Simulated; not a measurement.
# Cl: the cost of one run

Computed with an electronic-structure code (DFT PBEsol, scalar-relativistic, plane waves, PAW, unless a step's input says otherwise).

### 1 The structure to begin with

The structure is monoclinic, space group Cm (No. 8). Conventional cell: a = 7.760 Å, b = 13.764 Å, c = 8.011 Å, α = 90.00°, β = 90.00°, γ = 90.00°. Cl (site symmetry m) is surrounded by 1 Cl at 2.03 Å. Cl (site symmetry 1) has 1 Cl at 2.03 Å as nearest neighbours. Cl (site symmetry m) has 2 Cl at 2.95 Å as nearest neighbours. Only part of the 11 independent sites is listed.

Structure file:

```xyz
15
Lattice="0.0000 7.7602 0.0000 6.8820 -3.8801 0.0000 0.0000 0.0000 -8.0110" Properties=species:S:1:pos:R:3 pbc="T T T"
Cl    3.4410    1.4496   -7.1206
Cl    0.0000    7.2698   -7.1206
Cl    0.0000    3.3897   -7.1206
Cl    3.4410    3.3897   -4.8960
Cl    3.4410   -0.4904   -4.8960
Cl    0.0000    5.3297   -4.8960
Cl    0.0000    1.4496   -4.8960
Cl    3.4410    2.4305   -0.8905
Cl    3.4410   -1.4496   -0.8905
Cl    0.0000    4.3705   -0.8905
Cl    0.0000    0.4904   -0.8905
Cl    3.4410    4.3705   -3.1151
Cl    3.4410    0.4904   -3.1151
Cl    0.0000    6.3106   -3.1151
Cl    0.0000    2.4305   -3.1151
```

It is built from the cell relaxed beforehand with the same method (26.74 Å³/atom).

### 2 Setting up the jump

The supercell lacks one Cl atom, at fractional position (0.937, 0.500, 0.889), and holds 15 atoms. Atom 9 (Cl), 2.03 Å away, is to jump into the empty site. The cell is fixed.

### 3 Relaxing around the vacancy

input.yaml reads:

```yaml
crystal:
  lattice:
    - [0.0, 7.7601932729, 0.0]
    - [6.8819898072, -3.8800966364, 0.0]
    - [0.0, 0.0, -8.0110241279]
  atoms:
    - { symbol: Cl, position: [0.4368018533, 0.5, 0.8888454283] }
    - { symbol: Cl, position: [0.9368018533, 0.0, 0.8888454283] }
    - { symbol: Cl, position: [0.4368018533, 0.0, 0.8888454283] }
    - { symbol: Cl, position: [0.6868018533, 0.5, 0.6111545717] }
    - { symbol: Cl, position: [0.1868018533, 0.5, 0.6111545717] }
    - { symbol: Cl, position: [0.6868018533, 0.0, 0.6111545717] }
    - { symbol: Cl, position: [0.1868018533, 0.0, 0.6111545717] }
    - { symbol: Cl, position: [0.5631981467, 0.5, 0.1111545717] }
    - { symbol: Cl, position: [0.0631981467, 0.5, 0.1111545717] }
    - { symbol: Cl, position: [0.5631981467, 0.0, 0.1111545717] }
    - { symbol: Cl, position: [0.0631981467, 0.0, 0.1111545717] }
    - { symbol: Cl, position: [0.8131981467, 0.5, 0.3888454283] }
    - { symbol: Cl, position: [0.3131981467, 0.5, 0.3888454283] }
    - { symbol: Cl, position: [0.8131981467, 0.0, 0.3888454283] }
    - { symbol: Cl, position: [0.3131981467, 0.0, 0.3888454283] }
basis:
  ecutwfc: 420
kpoints:
  mp_grid: { grid: [4, 4, 4] }
hamiltonian:
  xc: pbesol
scf:
  occupations: { method: gaussian, width: 0.05 }
output:
  forces: true
  stress: true
  eigenvalues: true
relax:
  adjacent_minimum: "off"
  f_tol: 0.02
  max_steps: 50
```

Started as:

```console
$ dft run input.yaml --threads 4 --pin off --max-ram 9216MiB --backend cpu --events-out ev --progress --plain --runs-dir out
```

**Question.** How long does this run take on 4 threads of Arm Neoverse V2, shared host, and how much memory does it need?

About 4.8 min, with a peak of 1.2 GiB.
